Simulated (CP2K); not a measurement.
**Two attempts at CH3AlCl2 (SMILES Cl[CH2][AlH][Cl])**

Aim: energy and gradient of CH3AlCl2 at GFN2-xTB.

The results are computed with CP2K 2026.2.

4 further runs of the same task are left out: 2 that didn't finish, 2 set aside as unsound or not needed.

### 1 The structure to begin with

CH3AlCl2: 7 atoms, total charge 0, spin state singlet. SMILES: `Cl[CH2][AlH][Cl]`. Geometry: a GFN2-xTB relaxation, a rough one for these elements and not checked as a minimum. This is one conformer, not always the lowest.

Bond lengths: Cl1–C2 1.848 Å, Cl1–Al3 2.260 Å, C2–Al3 2.010 Å, Al3–Cl4 2.023 Å, C2–H5 1.092 Å, C2–H6 1.091 Å, Al3–H7 1.524 Å. Some angles: Cl1–C2–Al3 71.6°, C2–Cl1–Al3 57.6°, Cl1–Al3–C2 50.9°, Cl1–Al3–Cl4 116.1°, C2–Al3–Cl4 123.8°, Cl1–C2–H5 105.4°, Cl1–C2–H6 105.3°, Al3–C2–H5 127.8°, Al3–C2–H6 123.5°, Cl1–Al3–H7 106.4°.

### 2 First attempt

The input, calc.inp:

```
&GLOBAL
  PROJECT calc
  RUN_TYPE ENERGY_FORCE
  PRINT_LEVEL MEDIUM
&END GLOBAL
&FORCE_EVAL
  METHOD QS
  &DFT
    CHARGE 1
    MULTIPLICITY 1
    &QS
      METHOD XTB
      EPS_DEFAULT 1.0E-10
      &XTB
        GFN_TYPE TBLITE
        &TBLITE
          METHOD GFN2
        &END TBLITE
        CHECK_ATOMIC_CHARGES F
      &END XTB
    &END QS
    &POISSON
      PERIODIC NONE
      POISSON_SOLVER ANALYTIC
    &END POISSON
    &SCF
      SCF_GUESS ATOMIC
      EPS_SCF 1.0E-06
      MAX_SCF 150
      ADDED_MOS 4
      &DIAGONALIZATION
        ALGORITHM STANDARD
      &END DIAGONALIZATION
      &MIXING
        METHOD DIRECT_P_MIXING
        ALPHA 0.4
      &END MIXING
      &SMEAR ON
        METHOD FERMI_DIRAC
        ELECTRONIC_TEMPERATURE [K] 300
      &END SMEAR
    &END SCF
    &PRINT
      &MOMENTS
        PERIODIC F
        REFERENCE COM
        MAX_MOMENT 1
      &END MOMENTS
      &MO ON
        ENERGIES T
        OCCUPATION_NUMBERS T
        NDIGITS 6
        &EACH
          QS_SCF 0
        &END EACH
        ADD_LAST NUMERIC
      &END MO
      &HIRSHFELD OFF
      &END HIRSHFELD
    &END PRINT
  &END DFT
  &SUBSYS
    &CELL
      ABC [angstrom] 14.6 16.4 14.7
      PERIODIC NONE
    &END CELL
    &COORD
      Cl    -1.310070     0.462520     0.846730
      C     -0.021120     0.957040    -0.381910
      Al     0.349630    -0.929920     0.203490
      Cl    -0.217620    -2.565280    -0.843680
      H     -0.573550     1.287750    -1.263800
      H      0.470560     1.828780     0.051440
      H      1.302170    -1.040890     1.387740
    &END COORD
    &TOPOLOGY
      &CENTER_COORDINATES
      &END CENTER_COORDINATES
    &END TOPOLOGY
  &END SUBSYS
  &PRINT
    &FORCES ON
    &END FORCES
  &END PRINT
&END FORCE_EVAL
```

Command:

```sh
OMP_NUM_THREADS=1 cp2k.psmp calc.inp > calc.out
```

Output:

```text
CP2K| version string:                                       CP2K version 2026.2
[...]
 GLOBAL| Method name                                                        CP2K
[...]
 GLOBAL| Run type                                                   ENERGY_FORCE
[...]
                             - Atoms:                                          7
[...]
                             - Spherical basis functions:                     34
[...]
 Number of electrons:                                                         23
[...]
  *** SCF run converged in    32 steps ***
[...]
  Fermi energy:                                                -0.62334019205920
[...]
 TB_DIPOLE| Moment [Debye]          1.92307213       3.41548935       0.48233684
 TB_DIPOLE| Derivative [a.u.]       0.00000000       0.00000000       0.00000000
[...]
 ENERGY| Total FORCE_EVAL ( QS ) energy [hartree]            -13.394437441908172
 FORCES| Atomic forces [hartree/bohr]
 FORCES|   Atom     x               y               z               |f|
 FORCES|      1  9.16442118E-03  8.73182800E-04 -1.05674371E-02   1.40149845E-02
 FORCES|      2 -2.40374938E-02  2.08231877E-02  1.77514247E-02   3.64214131E-02
 FORCES|      3 -6.92848309E-03 -2.15905447E-02 -8.86196239E-03   2.43452229E-02
 FORCES|      4  1.94889034E-03  3.75128493E-03  4.26196768E-03   6.00288936E-03
 FORCES|      5  4.10875443E-03 -6.20966344E-03 -6.83711560E-03   1.01088047E-02
 FORCES|      6  9.22457192E-03 -1.65463696E-03  8.27481704E-04   9.40825577E-03
 FORCES|      7  6.51933905E-03  4.00718968E-03  3.42564097E-03   8.38417359E-03
 FORCES| Sum     1.06685494E-16  1.56125113E-17  1.30104261E-17
 FORCES| Total atomic force                                       1.08603942E-16
[...]
```

Wall time 1.4 s (1 thread of Intel Xeon Platinum 8259CL at 2.50GHz (Skylake/Cascade Lake), shared host); peak memory 0.19 GiB.

### 3 Diagnosis

It ran to the end. The result can't be trusted all the same.

What is wrong: the electron count doesn't fit the spin or reference typed: an even count needs an odd multiplicity, an odd count an even one. To mend it: charge 0 in place of 1. That is the species meant; for the charge typed, the multiplicity would have to change.

### 4 The mended input

The input, calc.inp:

```
&GLOBAL
  PROJECT calc
  RUN_TYPE ENERGY_FORCE
  PRINT_LEVEL MEDIUM
&END

&FORCE_EVAL
  METHOD Quickstep
  &DFT
    ! Quickstep
    &QS
      METHOD XTB
      EPS_DEFAULT 1.0E-10
      &XTB
        GFN_TYPE TBLITE
        &TBLITE
          METHOD GFN2
        &END
        CHECK_ATOMIC_CHARGES F
      &END
    &END
    &POISSON
      PERIODIC NONE
      POISSON_SOLVER ANALYTIC
    &END
    &SCF
      SCF_GUESS ATOMIC
      EPS_SCF 1.0E-06
      MAX_SCF 150
      ADDED_MOS 4
      &DIAGONALIZATION
        ALGORITHM STANDARD
      &END
      &MIXING
        METHOD DIRECT_P_MIXING
        ALPHA 0.4
      &END
      &SMEAR ON
        METHOD FERMI_DIRAC
        ELECTRONIC_TEMPERATURE [K] 300
      &END
    &END
    ! extra output
    &PRINT
      &MOMENTS
        PERIODIC F
        REFERENCE COM
        MAX_MOMENT 1
      &END
      &MO ON
        ENERGIES T
        OCCUPATION_NUMBERS T
        NDIGITS 6
        &EACH
          QS_SCF 0
        &END
        ADD_LAST NUMERIC
      &END
      &HIRSHFELD OFF
      &END
    &END
  &END
  ! atoms, cell and kinds
  &SUBSYS
    &CELL
      ABC 14.6 16.4 14.7
      PERIODIC NONE
    &END
    &COORD
      Cl    -1.310070     0.462520     0.846730
      C     -0.021120     0.957040    -0.381910
      Al     0.349630    -0.929920     0.203490
      Cl    -0.217620    -2.565280    -0.843680
      H     -0.573550     1.287750    -1.263800
      H      0.470560     1.828780     0.051440
      H      1.302170    -1.040890     1.387740
    &END
    &TOPOLOGY
      &CENTER_COORDINATES
      &END
    &END
  &END
  ! extra output
  &PRINT
    &FORCES ON
    &END
  &END
&END
```

Command:

```sh
OMP_NUM_THREADS=1 cp2k.psmp -i calc.inp -o calc.out
```

Output:

```text
CP2K| version string:                                       CP2K version 2026.2
[...]
 GLOBAL| Method name                                                        CP2K
[...]
 GLOBAL| Run type                                                   ENERGY_FORCE
[...]
                             - Atoms:                                          7
[...]
                             - Spherical basis functions:                     34
[...]
 Number of electrons:                                                         24
[...]
  *** SCF run converged in    18 steps ***
[...]
  Fermi energy:                                                -0.24737350327885
[...]
 TB_DIPOLE| Moment [Debye]          0.33237263       1.43032921      -0.23463859
 TB_DIPOLE| Derivative [a.u.]       0.00000000       0.00000000       0.00000000
[...]
 ENERGY| Total FORCE_EVAL ( QS ) energy [hartree]            -13.908436024290399
 FORCES| Atomic forces [hartree/bohr]
 FORCES|   Atom     x               y               z               |f|
 FORCES|      1  1.85376434E-04 -1.04489602E-05 -5.49969766E-06   1.85752119E-04
 FORCES|      2 -2.26371099E-04  3.62107186E-04  2.04908737E-04   4.73659244E-04
 FORCES|      3 -4.04862143E-05 -6.75952418E-05 -2.18884192E-04   2.32633918E-04
 FORCES|      4  3.23306364E-05  1.43149398E-04  1.17508578E-04   1.88003420E-04
 FORCES|      5  2.52220462E-04 -5.74052602E-05  2.76291889E-05   2.60142071E-04
 FORCES|      6 -2.07335076E-04 -3.15476135E-04 -1.96117843E-04   4.25411840E-04
 FORCES|      7  4.26485806E-06 -5.43309867E-05  7.04552289E-05   8.90729163E-05
 FORCES| Sum    -3.46809170E-17  1.21362881E-17  1.35525272E-20
 FORCES| Total atomic force                                       3.67431038E-17
[...]
```

It took 1.4 s on 1 thread of Intel Xeon Platinum 8259CL at 2.50GHz (Skylake/Cascade Lake), shared host; peak memory 0.19 GiB.

### 5 Results

At GFN2-xTB:

| quantity | value |
| --- | --- |
| total energy | -13.90844 Eh |
| dipole moment (from atomic charges alone) | 1.49 D |
| HOMO energy | -10.94 eV |
| LUMO energy | -5.84 eV |
| HOMO–LUMO gap | 5.11 eV |
| largest force on an atom | 0.024 eV/Å |

**Reading.** The dipole comes from point charges on the atoms alone, without atomic dipoles, so it is partial.
